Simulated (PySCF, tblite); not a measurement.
# C₅H₁₀F₂SeSi: geometry, infrared bands and NMR shifts

Aim: predict the infrared bands and NMR shifts of C₅H₁₀F₂SeSi (`FC(F)C[C@@H]1C[C@@H]1[Se][SiH3]`).

The runs use tblite 0.8.0 and PySCF 2.14.0, with density-fitted response routines of our own; the level of theory stands in each step. All values are computed, except where a source is named. Atoms count from 0, in the outputs and in this text.

**1. The molecule as given**

19 atoms, charge 0, multiplicity 1; geometry from: force field or distance geometry start.

Bonds of the start (Å): F0–C1 1.38, C1–F2 1.37, C1–C3 1.53, C3–C4 1.47, C4–C5 1.49, C5–C6 1.53, C6–Se7 1.92, Se7–Si8 2.30, C6–C4 1.48, C1–H9 1.14, C3–H10 1.12, C3–H11 1.13, C4–H12 1.13, C5–H13 1.12, C5–H14 1.10, C6–H15 1.10, Si8–H16 1.48, Si8–H17 1.47, Si8–H18 1.45.

**2. Optimising the geometry with GFN2-xTB**

What the job is given:

```
{"job": {"kind": "relax", "xc": "GFN2-xTB", "basis": "xTB"}, "charge": 0, "multiplicity": 1}
F     -3.587800     0.408000    -1.044600
C     -2.977700    -0.422100    -0.126500
F     -2.573600    -1.615700    -0.659500
C     -1.808000     0.332000     0.514200
C     -0.780500     0.760900    -0.449500
C     -0.013300    -0.157200    -1.333000
C      0.677200     0.639700    -0.231100
Se     1.487500    -0.513400     1.080100
Si     3.743900    -0.516900     0.620000
H     -3.729100    -0.640200     0.703000
H     -1.423500    -0.231700     1.401900
H     -2.295100     1.263900     0.917900
H     -1.084000     1.714000    -0.979600
H      0.383400     0.153200    -2.330700
H     -0.056100    -1.245900    -1.202400
H      1.254300     1.543000    -0.459400
H      4.265100     0.864000     0.606300
H      4.482900    -1.242400     1.663600
H      4.024500    -1.083900    -0.682900
```

Run with:

```bash
$ OMP_NUM_THREADS=1 python probes_run.py task.json out
```

This one command runs all jobs of the session in turn.

The log of the run:

```text
step      E/eV     max force
  0    -820.67863    1.929
  1    -820.90710    0.935
  2    -821.01237    0.733
  3    -821.07445    0.597
  4    -821.11601    0.408
  5    -821.14866    0.419
  6    -821.17466    0.322
  7    -821.19554    0.386
  8    -821.21282    0.366
  9    -821.22725    0.280
 10    -821.23802    0.264
 11    -821.24614    0.221
 12    -821.25378    0.212
 13    -821.26225    0.241
 14    -821.27248    0.277
 15    -821.28380    0.313
 16    -821.29379    0.228
 17    -821.30098    0.196
 18    -821.30584    0.153
 19    -821.30977    0.163
 20    -821.31383    0.177
 21    -821.31801    0.200
 22    -821.32179    0.174
 23    -821.32445    0.109
 24    -821.32600    0.069
 25    -821.32693    0.063
 26    -821.32763    0.069
 27    -821.32833    0.087
 28    -821.32914    0.088
 29    -821.33010    0.082
 30    -821.33119    0.097
 31    -821.33230    0.112
 32    -821.33329    0.087
 33    -821.33419    0.079
 34    -821.33518    0.081
 35    -821.33641    0.094
 36    -821.33790    0.110
 37    -821.33952    0.097
 38    -821.34112    0.105
 39    -821.34263    0.097
 40    -821.34417    0.113
 41    -821.34584    0.122
 42    -821.34768    0.096
 43    -821.34960    0.125
 44    -821.35150    0.106
 45    -821.35350    0.121
 46    -821.35567    0.119
 47    -821.35787    0.120
 48    -821.35980    0.119
 49    -821.36130    0.099
 50    -821.36247    0.076
 51    -821.36340    0.077
 52    -821.36391    0.105
 53    -821.36449    0.047
 54    -821.36474    0.032
 55    -821.36492    0.034
 56    -821.36514    0.049
 57    -821.36550    0.056
 58    -821.36592    0.055
 59    -821.36634    0.058
 60    -821.36671    0.045
 61    -821.36709    0.045
 62    -821.36755    0.047
 63    -821.36812    0.059
 64    -821.36877    0.072
 65    -821.36947    0.063
 66    -821.37011    0.056
 67    -821.37058    0.044
 68    -821.37091    0.043
 69    -821.37123    0.041
 70    -821.37164    0.050
 71    -821.37215    0.060
 72    -821.37261    0.048
 73    -821.37291    0.042
 74    -821.37312    0.028
 75    -821.37328    0.028
 76    -821.37346    0.031
 77    -821.37360    0.024
 78    -821.37370    0.022
 79    -821.37381    0.027
 80    -821.37395    0.029
 81    -821.37409    0.034
 82    -821.37422    0.028
 83    -821.37432    0.021
 84    -821.37441    0.025
 85    -821.37451    0.028
 86    -821.37461    0.027
 87    -821.37470    0.020
 88    -821.37479    0.021
 89    -821.37488    0.020
 90    -821.37496    0.023
 91    -821.37503    0.017
 92    -821.37508    0.019
 93    -821.37514    0.019
 94    -821.37523    0.027
 95    -821.37535    0.030
 96    -821.37548    0.022
 97    -821.37557    0.017
 98    -821.37563    0.017
 99    -821.37569    0.023
100    -821.37577    0.025
101    -821.37585    0.018
102    -821.37591    0.016
103    -821.37595    0.011
104    -821.37598    0.011
105    -821.37600    0.012
106    -821.37602    0.010
107    -821.37604    0.010
108    -821.37607    0.012
109    -821.37611    0.014
110    -821.37616    0.018
111    -821.37623    0.017
112    -821.37631    0.018
113    -821.37641    0.026
114    -821.37654    0.032
115    -821.37667    0.029
116    -821.37681    0.025
117    -821.37692    0.026
118    -821.37701    0.020
119    -821.37709    0.019
120    -821.37713    0.014
121    -821.37716    0.009
```

Step by step: (not every step is listed)

```tsv
step	energy from step 0 (eV)	largest force (eV/Å)
0	0.0000	1.9287
1	-0.2285	0.9346
2	-0.3337	0.7328
3	-0.3958	0.5972
4	-0.4374	0.4076
5	-0.4700	0.4194
6	-0.4960	0.3220
7	-0.5169	0.3859
8	-0.5342	0.3662
18	-0.6272	0.1527
28	-0.6505	0.0883
38	-0.6625	0.1049
48	-0.6812	0.1186
58	-0.6873	0.0549
68	-0.6923	0.0435
78	-0.6951	0.0219
88	-0.6962	0.0208
98	-0.6970	0.0175
108	-0.6974	0.0122
116	-0.6982	0.0247
117	-0.6983	0.0257
118	-0.6984	0.0204
119	-0.6985	0.0189
120	-0.6985	0.0139
121	-0.6985	0.0094
```

Close pairs (by a distance rule), those that changed most:

```tsv
bond	before (Å)	after (Å)	change (Å)
C4–H12	1.132	1.085	-0.047
C3–C4	1.473	1.512	+0.039
C1–H9	1.140	1.102	-0.039
C5–H13	1.118	1.080	-0.038
C3–H11	1.126	1.092	-0.034
C3–H10	1.120	1.092	-0.028
C5–C6	1.525	1.498	-0.027
C6–Se7	1.925	1.951	+0.026
```

The end geometry stands in the next job.

**3. Infrared spectrum with GFN2-xTB**

What the job is given:

```
{"job": {"kind": "ir", "xc": "GFN2-xTB", "basis": "xTB"}, "charge": 0, "multiplicity": 1}
F     -3.598314     0.712258    -0.741362
C     -2.974937    -0.326843    -0.130050
F     -2.759128    -1.253931    -1.095218
C     -1.670032     0.120215     0.511075
C     -0.725166     0.710457    -0.511147
C      0.224444    -0.183259    -1.250244
C      0.745047     0.788542    -0.236422
Se     1.496428     0.153284     1.448633
Si     3.540303    -0.429215     0.631671
H     -3.686266    -0.758839     0.591808
H     -1.211269    -0.744938     0.993830
H     -1.906295     0.862437     1.277072
H     -1.156078     1.542491    -1.057430
H      0.418303     0.005918    -2.295520
H      0.215311    -1.232373    -0.992145
H      1.276238     1.665213    -0.589152
H      4.224688     0.777280     0.173703
H      4.207066    -1.053905     1.763739
H      3.329856    -1.345541    -0.485141
```

The log of the run:

```text
mode    cm-1     km/mol
  1      18.7      0.84
  2      33.7      4.85
  3      65.8      0.79
  4      73.7      0.67
  5      84.8      0.63
  6     112.8      0.94
  7     146.1      6.86
  8     247.7      1.43
  9     325.9      0.99
 10     367.8     13.11
 11     376.5     20.10
 12     416.6      2.13
 13     473.3     13.88
 14     508.3     34.22
 15     519.7     25.17
 16     558.6      2.45
 17     668.3     33.81
 18     736.2    180.55
 19     747.4    619.03
 20     781.0    194.46
 21     828.8      4.02
 22     861.0      2.71
 23     882.4     13.43
 24     927.7     10.81
 25     971.3     82.03
 26     988.2      6.93
 27    1045.4      8.00
 28    1060.8     46.86
 29    1071.7      3.47
 30    1081.6     27.30
 31    1112.7     79.88
 32    1142.3     32.19
 33    1181.6     18.86
 34    1209.7     38.68
 35    1253.7      5.29
 36    1274.8     66.31
 37    1279.9     23.22
 38    1305.4      0.29
 39    1394.7      4.25
 40    1436.9      5.13
 41    1462.5      3.94
 42    2280.1    269.55
 43    2290.1    160.98
 44    2336.4    229.17
 45    2882.7     38.88
 46    2981.3     11.19
 47    2987.7     15.10
 48    3007.4     17.09
 49    3039.1     18.18
 50    3081.2     10.62
 51    3094.0     21.96
```

The strongest bands and the atoms that carry them (share of the mass-weighted mode):

```tsv
cm⁻¹	km/mol	atoms
736	180.6	H17 58 %, H18 30 %
747	619.0	H17 41 %, H16 35 %, H18 18 %
781	194.5	H16 49 %, H18 47 %
971	82.0	C1 23 %, H14 13 %, F0 11 %, H10 11 %
1113	79.9	C1 38 %, H9 20 %, F0 10 %
2280	269.6	H16 86 %, H18 10 %
2290	161.0	H18 86 %, H16 11 %
2336	229.2	H17 96 %
```

**4. Nuclear shieldings: PBE0/pcSseg-1**

Settings changed since step 3:

```diff
@@ -1,2 +1,2 @@
-{"job": {"kind": "ir", "xc": "GFN2-xTB", "basis": "xTB"}, "charge": 0, "multiplicity": 1}
+{"job": {"kind": "nmr", "xc": "PBE0", "basis": "pcSseg-1"}, "charge": 0, "multiplicity": 1}
 F     -3.598314     0.712258    -0.741362
```

With the program's defaults for keys left out, this is: GIAO PBE0/pcSseg-1 NMR shielding, non-relativistic, gas phase.

The log of the run:

```text
coarse grid: 74968 points
cycle   1  E = -3086.0409118539  dE =  1.135e-01  |g| = 9.425e-01  |ddm| = 4.020e+00
cycle   2  E = -3085.9829135296  dE =  5.800e-02  |g| = 1.021e+00  |ddm| = 1.000e+00
cycle   3  E = -3086.1306768917  dE = -1.478e-01  |g| = 1.836e-01  |ddm| = 6.625e-01
cycle   4  E = -3086.1354947257  dE = -4.818e-03  |g| = 3.975e-02  |ddm| = 1.250e-01
cycle   5  E = -3086.1357279949  dE = -2.333e-04  |g| = 1.219e-02  |ddm| = 3.764e-02
cycle   6  E = -3086.1357624563  dE = -3.446e-05  |g| = 2.567e-03  |ddm| = 1.240e-02
cycle   7  E = -3086.1357635789  dE = -1.123e-06  |g| = 9.902e-04  |ddm| = 3.076e-03
final grid: 157968 points
cycle   8  E = -3086.1358032178  dE =  1.526e-07  |g| = 1.427e-03  |ddm| = 3.567e-03
cycle   9  E = -3086.1358025773  dE =  6.405e-07  |g| = 2.141e-03  |ddm| = 3.457e-03
cycle  10  E = -3086.1358037286  dE = -1.151e-06  |g| = 1.375e-04  |ddm| = 2.118e-03
cycle  11  E = -3086.1358037329  dE = -4.362e-09  |g| = 1.443e-05  |ddm| = 1.189e-04
cycle  12  E = -3086.1358037330  dE = -2.592e-11  |g| = 4.828e-06  |ddm| = 1.543e-05
converged SCF energy = -3086.1358037330

GIAO shielding tensors (ppm)
atom      isotropic    diamagn.    paramagn.     s11        s22        s33       span
  0 F      312.866     472.924    -160.058    200.703    331.468    406.427    205.724
  1 C       64.394     235.816    -171.422     42.765     67.829     82.589     39.824
  2 F      312.165     475.265    -163.101    203.261    325.193    408.040    204.779
  3 C      146.195     247.808    -101.613    134.113    140.894    163.577     29.464
  4 C      173.743     253.154     -79.410    144.399    169.908    206.923     62.524
  5 C      167.546     252.118     -84.572    131.345    165.246    206.046     74.701
  6 C      165.958     253.398     -87.440    128.603    155.120    214.151     85.548
  7 Se    1984.559    3001.736   -1017.177   1516.272   1820.870   2616.536   1100.264
  8 Si     409.787     879.712    -469.925    363.942    406.432    458.988     95.045
  9 H       25.304      25.537      -0.233     22.708     23.269     29.936      7.228
 10 H       29.951      31.345      -1.394     23.672     32.780     33.400      9.728
 11 H       29.318      30.291      -0.974     24.329     28.975     34.648     10.318
 12 H       30.126      32.554      -2.429     22.171     28.462     39.745     17.574
 13 H       30.458      32.055      -1.597     25.055     25.872     40.447     15.392
 14 H       31.230      32.477      -1.247     27.375     28.988     37.327      9.952
 15 H       29.648      33.272      -3.624     20.470     28.249     40.226     19.756
 16 H       26.991      28.481      -1.490     22.473     24.715     33.787     11.314
 17 H       27.103      28.318      -1.215     22.971     24.270     34.067     11.096
 18 H       26.977      28.924      -1.946     22.163     25.949     32.820     10.656
```

Wall time 1.7 min (1 thread of Arm Neoverse N1, shared host); peak memory 1.1 GiB.

Shifts follow as δ = σ(reference) − σ, with reference shieldings (ppm) from runs at the same level and on the same kind of geometry: 1H TMS 31.72, 13C TMS 186.9, 29Si TMS 349.2, 19F CFCl3 170.9, 77Se Me2Se 1758. The references are single molecules in the gas phase, so shifts against H2O, NH3, PH3, H3PO4 or CFCl3 are not on the usual liquid scales and can be off by tens of ppm. Atoms listed in one row are averaged.

```tsv
atoms	environment	σ (ppm)	δ (ppm)
C1	sp3 CH bonded to 2 F	64.4	122.5
C3	sp3 CH2	146.2	40.7
C6	three-membered-ring carbon	166.0	21.0
C5	three-membered-ring carbon	167.5	19.4
C4	three-membered-ring carbon	173.7	13.2
H9	hydrogen on an sp3 CH bonded to 2 F	25.30	6.41
H16, H17, H18	hydrogen on a silicon bonded to Se	27.02	4.69
H11	hydrogen on an sp3 CH2	29.32	2.40
H15	hydrogen on a three-membered-ring carbon	29.65	2.07
H10	hydrogen on an sp3 CH2	29.95	1.77
H12	hydrogen on a three-membered-ring carbon	30.13	1.59
H13	hydrogen on a three-membered-ring carbon	30.46	1.26
H14	hydrogen on a three-membered-ring carbon	31.23	0.49
F2	fluorine of a CF2 group	312.2	-141.2
F0	fluorine of a CF2 group	312.9	-141.9
Se7	selenium bonded to C, Si	1985	-226
Si8	silicon bonded to Se, 3 H	409.8	-60.6
```

Charges from the same density, by scheme (e):

```tsv
atoms	Mulliken	IAO	Hirshfeld	ESP fit
F0	-0.31	-0.31	-0.11	-0.22
C1	0.52	0.45	0.15	0.32
F2	-0.30	-0.31	-0.10	-0.21
C3	-0.21	-0.29	-0.09	-0.41
C4	-0.25	-0.12	-0.04	0.17
C5	-0.09	-0.29	-0.09	-0.24
C6	-0.31	-0.26	-0.06	-0.29
Se7	-0.31	-0.11	-0.04	-0.23
Si8	0.52	0.49	0.27	0.29
```

Mayer bond orders: F0–C1 0.94, C1–F2 0.96, C1–C3 1.03, C3–C4 1.00, C4–C5 0.93, C5–C6 0.90, C6–Se7 1.01, Se7–Si8 0.94, C6–C4 0.94.

Ring of atoms C4, C5, C6: NICS(0) -43.0, NICS(1) -8.3, NICS(1)zz -20.5 ppm (means of both faces).

The two faces differ (NICS(1)zz -17.2 and -23.8 ppm).

In rings of three or four atoms NICS is ruled by the nearby σ bonds, so it says little on aromaticity.

**5. What came out**

| quantity | value |
| --- | --- |
| strongest single infrared mode (GFN2-xTB) | 747 cm⁻¹, 619 km/mol |
| zero-point energy (GFN2-xTB) | 84.4 kcal/mol |
| 13C shifts against TMS (PBE0/pcSseg-1) | 122.5, 40.7, 21.0, 19.4, 13.2 ppm |
| 1H shifts against TMS (PBE0/pcSseg-1, means over atoms taken as alike) | 6.41, 4.69, 2.40, 2.07, 1.77, 1.59, 1.26, 0.49 ppm |
| 19F shifts against CFCl3 (PBE0/pcSseg-1) | -141.2, -141.9 ppm |
| 77Se shifts against Me2Se (PBE0/pcSseg-1) | -226 ppm |
| 29Si shifts against TMS (PBE0/pcSseg-1) | -60.6 ppm |

In words: Relaxing lowered the energy by 0.699 eV in 121 steps; the close pair that moved most is C4–H12, from 1.132 to 1.085 Å. All 51 modes are real, so the xTB geometry is a minimum. The strongest single mode, at 747 cm⁻¹, moves mainly H17 and H16. GFN2-xTB is a fitted tight-binding method: band positions and strengths are rough. Its intensities can rank the bands wrongly. The most deshielded hydrogen is H9 (hydrogen on an sp3 CH bonded to 2 F), at 6.41 ppm: its carbon carries F, hence the downfield position. At PBE0/pcSseg-1: The largest span, 1100 ppm, is at Se7, where the paramagnetic term is -1017 ppm. Spin-orbit coupling is left out, which matters for shieldings and couplings at and beside the heavy atoms.
